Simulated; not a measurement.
# Monolayer of SnSe2, 3 atoms, biaxial strain -4.0 %

What do PBEsol, HSE06 and r²SCAN give for the perfect crystal in this cell, and at what cost?

Program: an electronic-structure code, PAW, plane waves. These are calculated values, not measurements.

### Step 1. Starting point

3 atoms (1 Sn, 2 Se); a = 3.649 Å, b = 3.649 Å, c = 18.000 Å, α = 90.00°, β = 90.00°, γ = 120.00°.

Plan of the steps: (2) PBEsol relaxation at a 9×9×1 mesh, on 1 × data-centre GPU with 2 threads; (3) HSE06 single point at a 6×6×1 mesh, on 1 × data-centre GPU with 2 threads; (4) r²SCAN single point at a 6×6×1 mesh, on 1 × data-centre GPU with 2 threads.

Coordinates:

```
CELL_PARAMETERS angstrom
3.64943 0.00000 0.00000
-1.82472 3.16050 0.00000
0.00000 0.00000 18.00000
ATOMIC_POSITIONS crystal
Sn 0.00000 0.00000 0.50000
Se 0.33333 0.66667 0.58817
Se 0.66667 0.33333 0.41183
```

### Step 2. PBEsol relaxation in the fixed cell

The input, in.yaml:

```yaml
crystal:
  lattice:
    - [3.649434, 0.000000, 0.000000]
    - [-1.824717, 3.160503, 0.000000]
    - [0.000000, 0.000000, 18.000000]
  atoms:
    - { symbol: Sn, position: [0.000000, 0.000000, 0.500000] }
    - { symbol: Se, position: [0.333333, 0.666667, 0.588169] }
    - { symbol: Se, position: [0.666667, 0.333333, 0.411831] }
kpoints:
  mp_grid: { grid: [9, 9, 1] }
hamiltonian:
  xc: pbesol
scf:
  occupations: { method: fermi_dirac, width: 0.01 }
relax:
  f_tol: 0.03
  max_steps: 80
  escape_saddle: false
  adjacent_minimum: "off"
output:
  forces: true
  eigenvalues: true
  populations: true
```

What it wrote:

```text
Pseudopotentials: kind: paw
Functional definition: PBEsol
  exchange = pbesol_x
  correlation = pbesol_c
Crystal: 3 atoms, lattice volume = 207.613 Å³
Basis set: ecut = 420 eV, 3961 PW (Γ), exchange–correlation on 50×50×250 points (8 copies of the dense FFT grid, shifted against one another)
Bands: 28, of which v1, the nominal top of the filled ones, is band 23 counted from 1 (22 counted from 0)
Symmetry: 12 space group operations
Space group: P-3m1 (ITA 164), of the structure as read, at distance tolerance 5.9e-5 Å
k-points: 12 of 81
Non-local potential: Sn, projectors of the file, l = 0: 2, l = 1: 2, l = 2: 2, l = 3: 2
Non-local potential: Se, projectors of the file, l = 0: 2, l = 1: 2, l = 2: 3, l = 3: 1
PAW form: soft (Blöchl's): semilocal exchange-correlation on the pseudo side does not see the compensation charge
PAW frozen core: Sn, regenerated for the run's functional, and the local potential with it (the file was generated under x = pbe(κ = 0.804, μ = 0.2195149727645171), c = pbe(β = 0.06672455060314922))
PAW frozen core: Se, regenerated for the run's functional, and the local potential with it (the file was generated under x = pbe(κ = 0.804, μ = 0.2195149727645171), c = pbe(β = 0.06672455060314922))
PAW one-centre angular grid: Sn, 590 points (default); XC on 64 Gauss nodes
PAW one-centre angular grid: Se, 590 points (default); XC on 64 Gauss nodes
Initial density: superposition of atomic densities (neutral atoms: chi_scale 0, normalization atom), corrected by the library's trained network
Initial wavefunctions: pseudopotential atomic-orbital guess
Functional: x = pbesol(κ = 0.804, μ = 0.12345679012345678), c = pbesol(β = 0.046)
SCF iter   1: F=—  HF=-16799.020926 eV  |F-HF|=—  |Δ(HF+E_count)|=         —  Δρ=1.83e-3  dr2=6.65e-3  ethr=1.77e-3  ⟨swp⟩=9.7  Hψ=1777  notcnv=0
preconditioner: auto → Resta (q_TF=auto, 2.122 Å⁻¹)  ε∞=1.7  [insulator: Δε(μ)=0.727 eV  Ē_g=16.191 eV  σ=0.010 eV  W_gap=1.00  n_scr=42 (ndim 8)  ℏωp=13.1 eV  f_vac=0.642  D(μ)=0.00/eV (n_scr^D=0)  ε∞_Penn≈1.7  vacuum switching on, ρ_ref=1.9e-2 e/Å³]
SCF iter   2: F=—  HF=-16799.018460 eV  |F-HF|=—  |Δ(HF+E_count)|=   2.47e-3  Δρ=6.79e-4  dr2=8.07e-4  ethr=1.44e-5  ⟨swp⟩=4.1  Hψ=891  notcnv=0  defer=12
SCF iter   3: F=—  HF=-16799.019034 eV  |F-HF|=—  |Δ(HF+E_count)|=   5.74e-4  Δρ=2.16e-4  dr2=6.01e-5  ethr=1.76e-6  ⟨swp⟩=2.9  Hψ=549  notcnv=0  defer=12
SCF iter   4: F=—  HF=-16799.019145 eV  |F-HF|=—  |Δ(HF+E_count)|=   1.11e-4  Δρ=5.91e-5  dr2=5.68e-6  ethr=4.89e-8  ⟨swp⟩=9.5  Hψ=1686  notcnv=0
iter 5 did not close the SCF: its close was put off for the readings that it lacked (scf_convergence_deferred on its scf_iter line)
SCF iter   5: F=-16799.019151 eV  HF=-16799.019151 eV  |F-HF|=8.16e-8  |Δ(HF+E_count)|=   6.28e-6  Δρ=8.62e-6  dr2=2.44e-7  ethr=1.23e-8  ⟨swp⟩=2.1  Hψ=470  notcnv=0
SCF iter   6: F=-16799.019151 eV  HF=-16799.019151 eV  |F-HF|=1.57e-8  |Δ(HF+E_count)|=   1.17e-7  Δρ=3.83e-6  dr2=1.20e-7  ethr=5.31e-10  ⟨swp⟩=5.6  Hψ=1279  notcnv=0
SCF 1 converged in 6 iterations: F = -16799.019151 eV  dr2 = 1.20e-7
relax step   1: F+E_penalty+E_count = -16799.01915097 eV  Δ(F+E_penalty+E_count) = +0.000e0 eV  max|allowed force component| = 5.867e-1 eV/Å  Δτ_max = 0.0000 Å  (6 SCF iters, dr2 threshold 2.25e-5 eV, accepted)
Initial density: handed on by an earlier stage of this run
Initial wavefunctions: those handed on with the density
iter 1 solved again at ethr=8.96e-5 eV; its pass at ethr=3.10e-3 eV (dr2=4.12e-2 eV) is discarded
SCF iter   1: F=—  HF=-16798.957996 eV  |F-HF|=—  |Δ(HF+E_count)|=         —  Δρ=4.07e-3  dr2=4.12e-2  ethr=8.96e-5  ⟨swp⟩=2.5  Hψ=1519  notcnv=0
preconditioner: auto → Resta (q_TF=auto, 2.122 Å⁻¹)  ε∞=2.1  [insulator: Δε(μ)=0.277 eV  Ē_g=9.635 eV  σ=0.010 eV  W_gap=1.00  n_scr=42 (ndim 8)  ℏωp=10.3 eV  f_vac=0.624  D(μ)=0.00/eV (n_scr^D=0)  ε∞_Penn≈2.1  vacuum switching on, ρ_ref=6.7e-3 e/Å³]
SCF iter   2: F=—  HF=-16798.947166 eV  |F-HF|=—  |Δ(HF+E_count)|=   1.08e-2  Δρ=1.88e-3  dr2=7.92e-3  ethr=8.96e-5  ⟨swp⟩=2.4  Hψ=453  notcnv=0
SCF iter   3: F=—  HF=-16798.945321 eV  |F-HF|=—  |Δ(HF+E_count)|=   1.84e-3  Δρ=5.87e-4  dr2=1.93e-3  ethr=1.72e-5  ⟨swp⟩=3.1  Hψ=512  notcnv=0
SCF iter   4: F=—  HF=-16798.945020 eV  |F-HF|=—  |Δ(HF+E_count)|=   3.01e-4  Δρ=1.80e-4  dr2=8.16e-5  ethr=4.20e-6  ⟨swp⟩=2.4  Hψ=455  notcnv=0
SCF iter   5: F=-16798.945033 eV  HF=-16798.945035 eV  |F-HF|=2.39e-6  |Δ(HF+E_count)|=   1.47e-5  Δρ=4.91e-5  dr2=6.88e-6  ethr=4.68e-8  ⟨swp⟩=8.9  Hψ=1587  notcnv=0
SCF 2 converged in 5 iterations: F = -16798.945033 eV  dr2 = 6.88e-6
relax step   2: F+E_penalty+E_count = -16798.94503260 eV  Δ(F+E_penalty+E_count) = +7.412e-2 eV  max|allowed force component| = 1.009e0 eV/Å  Δτ_max = 0.1485 Å  (5 SCF iters, dr2 threshold 2.15e-5 eV, rejected (line search))
SCF iter   1: F=—  HF=-16799.053474 eV  |F-HF|=—  |Δ(HF+E_count)|=         —  Δρ=2.60e-3  dr2=1.48e-2  ethr=3.81e-4  ⟨swp⟩=4.4  Hψ=962  notcnv=0
preconditioner: auto → Resta (q_TF=auto, 2.122 Å⁻¹)  ε∞=1.7  [insulator: Δε(μ)=0.559 eV  Ē_g=16.082 eV  σ=0.010 eV  W_gap=1.00  n_scr=42 (ndim 8)  ℏωp=13.1 eV  f_vac=0.636  D(μ)=0.00/eV (n_scr^D=0)  ε∞_Penn≈1.7  vacuum switching on, ρ_ref=1.9e-2 e/Å³]
SCF iter   2: F=—  HF=-16799.048739 eV  |F-HF|=—  |Δ(HF+E_count)|=   4.73e-3  Δρ=1.18e-3  dr2=3.34e-3  ethr=3.22e-5  ⟨swp⟩=2.1  Hψ=567  notcnv=0
SCF iter   3: F=—  HF=-16799.048472 eV  |F-HF|=—  |Δ(HF+E_count)|=   2.68e-4  Δρ=4.76e-4  dr2=2.18e-3  ethr=7.26e-6  ⟨swp⟩=3.2  Hψ=552  notcnv=0
SCF iter   4: F=—  HF=-16799.047994 eV  |F-HF|=—  |Δ(HF+E_count)|=   4.77e-4  Δρ=1.62e-4  dr2=1.00e-4  ethr=4.74e-6  ⟨swp⟩=2.2  Hψ=452  notcnv=0
SCF iter   5: F=—  HF=-16799.047900 eV  |F-HF|=—  |Δ(HF+E_count)|=   9.40e-5  Δρ=4.94e-5  dr2=1.61e-5  ethr=2.18e-7  ⟨swp⟩=2.2  Hψ=486  notcnv=0
SCF iter   6: F=—  HF=-16799.047957 eV  |F-HF|=—  |Δ(HF+E_count)|=   5.71e-5  Δρ=8.83e-6  dr2=4.42e-7  ethr=3.50e-8  ⟨swp⟩=2.0  Hψ=398  notcnv=0
SCF iter   7: F=—  HF=-16799.047957 eV  |F-HF|=—  |Δ(HF+E_count)|=   1.69e-7  Δρ=3.53e-6  dr2=1.22e-7  ethr=2.17e-10  ⟨swp⟩=7.2  Hψ=1543  notcnv=0
SCF iter   8: F=-16799.047957 eV  HF=-16799.047957 eV  |F-HF|=6.28e-9  |Δ(HF+E_count)|=   2.02e-8  Δρ=8.58e-7  dr2=7.12e-9  ethr=2.17e-10  ⟨swp⟩=5.8  Hψ=1277  notcnv=0
SCF 3 converged in 8 iterations: F = -16799.047957 eV  dr2 = 7.12e-9
relax step   3: F+E_penalty+E_count = -16799.04795699 eV  Δ(F+E_penalty+E_count) = -2.881e-2 eV  max|allowed force component| = 1.953e-2 eV/Å  Δτ_max = 0.0516 Å  (8 SCF iters, accepted)
SCF converged after 8 iterations
Free energy (F): -16799.047957 eV
Harris-Foulkes:  -16799.047957 eV  (|F-HF|=6.28e-9)
Internal energy: -16799.047957 eV  (E = F + TS)
E sigma→0 (E₀):  -16799.047957 eV
Fermi energy:    -0.110841 eV
--- Per-component energies (eV) ---
  E_band       = -1261.090678
  E_kinetic    = 427.598847
  E_local      = -31399.652621  (includes V_loc(G=0)·N_el)
  E_nonlocal   = -1214.524822
  E_hartree    = 15572.433409
  E_xc         = -585.580047
  E_vxc        = -293.038973  (∫ρ·V_xc dr)
  E_paw        = -7805.509420  (= ΣΔE_a)
  E_vpaw       = 73.653010  (= ΣTr[D̂ρ^β])
  E_aug_tail   = -0.001179  (compensation charges beyond the density's cutoff)
  E_ewald      = 8203.886135
  E_core_change = 2.301741  (= ΣΔE_core)
  E_smearing   = -0.000000  (= −TS)
  E_closure    = 0.000000  (closes the sum)
  Σ components = -16799.047957   (vs F -16799.047957, Δ=0.00e0)
--- Forces (eV/Å), atoms counted from 1 ---
  atom   1  Sn    -0.00000000     0.00000000     0.00000000
  atom   2  Se     0.00000000    -0.00000000    -0.01952965
  atom   3  Se     0.00000000     0.00000000     0.01952965
  max |Σ_I F_I| component: 3.47e-18 eV/Å
--- Band table (eV; the first three rows and the last of 12) ---
  k-point 0: bands = ["-47.4684", "-47.4684", "-47.4682", "-47.4682", "-47.4665", "-47.4664", "-47.4640", "-47.4640", "-47.4639", "-47.4639", "-21.8116", "-21.8116", "-21.7520", "-21.7337", "-21.7337", "-14.7591", "-13.3328", "-6.8186", "-2.4010", "-0.8395", "-0.8395", "-0.4285", "-0.4285", "1.4138", "2.8985", "4.3843", "4.3843", "4.7719"]
  k-point 1: bands = ["-47.4684", "-47.4684", "-47.4682", "-47.4682", "-47.4665", "-47.4663", "-47.4640", "-47.4639", "-47.4639", "-47.4638", "-21.8178", "-21.8036", "-21.7469", "-21.7399", "-21.7341", "-14.6187", "-13.2213", "-6.7922", "-2.3227", "-1.9877", "-1.2390", "-1.2080", "-0.4005", "1.9761", "3.4812", "4.1686", "4.6800", "5.0233"]
  k-point 2: bands = ["-47.4684", "-47.4684", "-47.4683", "-47.4681", "-47.4663", "-47.4662", "-47.4640", "-47.4639", "-47.4636", "-47.4635", "-21.8367", "-21.7853", "-21.7555", "-21.7329", "-21.7309", "-14.2136", "-12.9266", "-6.8340", "-3.6674", "-2.5991", "-1.9574", "-1.9002", "-0.5554", "1.6575", "3.5108", "4.9064", "5.1447", "5.3281"]
  k-point 11: bands = ["-47.4686", "-47.4684", "-47.4684", "-47.4682", "-47.4658", "-47.4658", "-47.4635", "-47.4634", "-47.4634", "-47.4634", "-21.8248", "-21.8248", "-21.7434", "-21.7434", "-21.7033", "-12.4360", "-12.4360", "-7.9788", "-4.7030", "-4.7030", "-4.3844", "-1.8572", "-1.8572", "1.0281", "4.2338", "4.2338", "6.0239", "8.0016"]
--- Relaxed structure (3 steps of the walk, 2 accepted, 0 SCFs on fresh bases) ---
  F+E_penalty+E_count = -16799.04795699 eV   max|allowed force component| = 1.953e-2 eV/Å
  atoms:
    - { symbol: Sn, position: [0.0, 0.0, 0.5] }
    - { symbol: Se, position: [0.33333333333333326, 0.6666666666666665, 0.5910352547283426] }
    - { symbol: Se, position: [0.6666666666666665, 0.33333333333333326, 0.4089647452716573] }
--- Löwdin populations: 3 sites ---
  site symbol       q [e]
     0     Sn     13.3699
     1     Se     16.2444
     2     Se     16.2444
  spilling = 0.003069 (of n_electrons = 46.000000)
```

It took 26 s on 1 × data-centre GPU with 2 threads, shared host; peak host memory 1.2 GiB.

Recorded steps of the relaxation:

```tsv
accepted step	energy change (eV)	largest force component (eV/Å)	SCF cycles
1	0.000	0.587	6
2	-0.029	0.020	8
```

Largest shifts, less the median shift:

```tsv
atom	shift (Å)	dx	dy	dz
Se3	0.052	0.000	0.000	-0.052
Se2	0.052	0.000	0.000	0.052
Sn1	0.000	0.000	0.000	0.000
```

Top filled level -0.401 eV, lowest empty level 0.179 eV: 0.58 eV apart at a 9×9×1 mesh.

The top filled level lies 5.51 eV and the lowest empty level 4.93 eV below the vacuum level.

(Part 1 of 2 ends here.)
